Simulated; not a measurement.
**CH6AlB: atomisation energy**

Aim: an atomisation energy, for CH6AlB, run from a script. SMILES: B[CH2][AlH2].

Program: an electronic-structure code, driven from Python. Level of theory: CCSD(T)/def2-TZVP. These are calculated values, not measurements.

### 1 The system

Bond lengths: B1–C2 1.523 Å, C2–Al3 1.991 Å, B1–H4 1.139 Å, B1–H5 1.225 Å, C2–H6 1.125 Å, C2–H7 1.118 Å, Al3–H8 1.594 Å, Al3–H9 1.625 Å. Angles: B1–C2–Al3 109.2°, B1–C2–H6 109.6°, B1–C2–H7 109.6°, Al3–C2–H6 110.0°, Al3–C2–H7 110.2°, H6–C2–H7 108.2°, C2–B1–H4 122.8°, C2–B1–H5 121.9°, H4–B1–H5 115.3°, C2–Al3–H8 118.5°, C2–Al3–H9 120.6°, H8–Al3–H9 120.7°.

Input file ch6alb.xyz:

```xyz
9

B    -0.47960    0.71980   -1.11140
C     0.65290    0.10210   -0.30090
Al   -0.10810   -0.82120    1.29010
H    -1.30070    0.09830   -1.59700
H    -0.55290    1.92690   -1.30660
H     1.36610    0.90830    0.02620
H     1.21620   -0.62530   -0.93670
H     0.18550   -2.37610    1.48030
H    -0.89100    0.02100    2.43900
```

### 2 The code

Contents of tae_ch6alb.py:

```python
from collections import Counter

import dft as az


def energy(molecule, charge=0, unpaired=0):
    calc = (
        molecule.calculation()
        .basis(gaussian="def2-TZVP")
        .correlation("CCSD(T)")
    )
    if charge:
        calc = calc.charge(charge)
    if unpaired:
        calc = calc.spin("collinear", total=unpaired)
    return calc.run(threads=1).report["free_energy_ev"]

mol = az.Crystal.molecule_from_extxyz("ch6alb.xyz")

unpaired = {"B": 1, "C": 2, "Al": 1, "H": 1}
counts = Counter(site.symbol for site in mol.cartesian_sites)
atom_energy = {s: energy(az.Crystal.molecule().atom(s, (0, 0, 0)), 0, unpaired[s]) for s in counts}
whole = energy(mol, 0, 0)
for s, e in atom_energy.items():
    print(f"{s:2s} x{counts[s]}  {e:14.5f} eV")
print(f"CH6AlB: {whole:.5f} eV")
split = sum(counts[s] * e for s, e in atom_energy.items()) - whole
print(f"atomisation energy (no zero-point term): {split:.3f} eV, {split / sum(counts.values()):.3f} eV an atom")
```

### 3 The input behind the calls

The package turns the script's settings into the engine's input (first run):

```yaml
crystal:
  periodic: [false, false, false]
  atoms:
    - { symbol: B, position_ang: [0.0, 0.0, 0.0] }
basis:
  gaussian:
    orbitals: def2-TZVP
magnetization:
  spin_polarized: true
  initial_magnetization: 1.0
correlation:
  method: ccsd_t
```

### 4 The run

Launch:

```console
python tae_ch6alb.py
```

Output:

```text
B  x1      -669.34313 eV
C  x1     -1028.07419 eV
Al x1     -6583.13737 eV
H  x6       -13.60052 eV
CH6AlB: -8391.07813 eV
atomisation energy (no zero-point term): 28.920 eV, 3.213 eV an atom
```

It took 10 s on 1 thread of Intel Xeon 6975P-C (Granite Rapids), shared host; peak memory 0.86 GiB.

### 5 Inputs of later runs

The engine's inputs for some of the other runs:

Run 2, against run 1:

```diff
@@ -4 +4 @@
-    - { symbol: B, position_ang: [0.0, 0.0, 0.0] }
+    - { symbol: C, position_ang: [0.0, 0.0, 0.0] }
@@ -10 +10 @@
-  initial_magnetization: 1.0
+  initial_magnetization: 2.0
```

Run 3, against run 1:

```diff
@@ -4 +4 @@
-    - { symbol: B, position_ang: [0.0, 0.0, 0.0] }
+    - { symbol: Al, position_ang: [0.0, 0.0, 0.0] }
```

Run 4, against run 1:

```diff
@@ -4 +4 @@
-    - { symbol: B, position_ang: [0.0, 0.0, 0.0] }
+    - { symbol: H, position_ang: [0.0, 0.0, 0.0] }
```

Lines on the test bed's own set-up are left out of the output.

### 6 The engine's runs

One row for each of the 5 runs:

| run | system | unpaired or total moment | energy (eV) | <S²> | iterations in all | CPU time (s) |
| --- | --- | --- | --- | --- | --- | --- |
| 1 | B | 1 | -669.3431 | 0.76 | 79 | 0.23 |
| 2 | C | 2 | -1028.0742 | 2.01 | 68 | 0.24 |
| 3 | Al | 1 | -6583.1374 | 0.77 | 93 | 0.37 |
| 4 | H | 1 | -13.6005 | 0.75 | 13 | 0.07 |
| 5 | CH6AlB | not set | -8391.0781 | 0.00 | 18 | 8.7 |

Totals carry meaning only in balanced differences at one level of theory.

### 7 What came out

```
                         quantity      value
atomisation energy, no zero point  28.920 eV
                    runs compared          5
```

In words: Zero-point motion and spin-orbit terms of the atoms are left out, and both would lower it. 28.920 eV from the electronic energies, without the zero-point term. The geometry is a force-field or estimated start, not a minimum of this method, and the basis set is short of its limit. All parts are taken at fixed geometry, without zero-point energy.
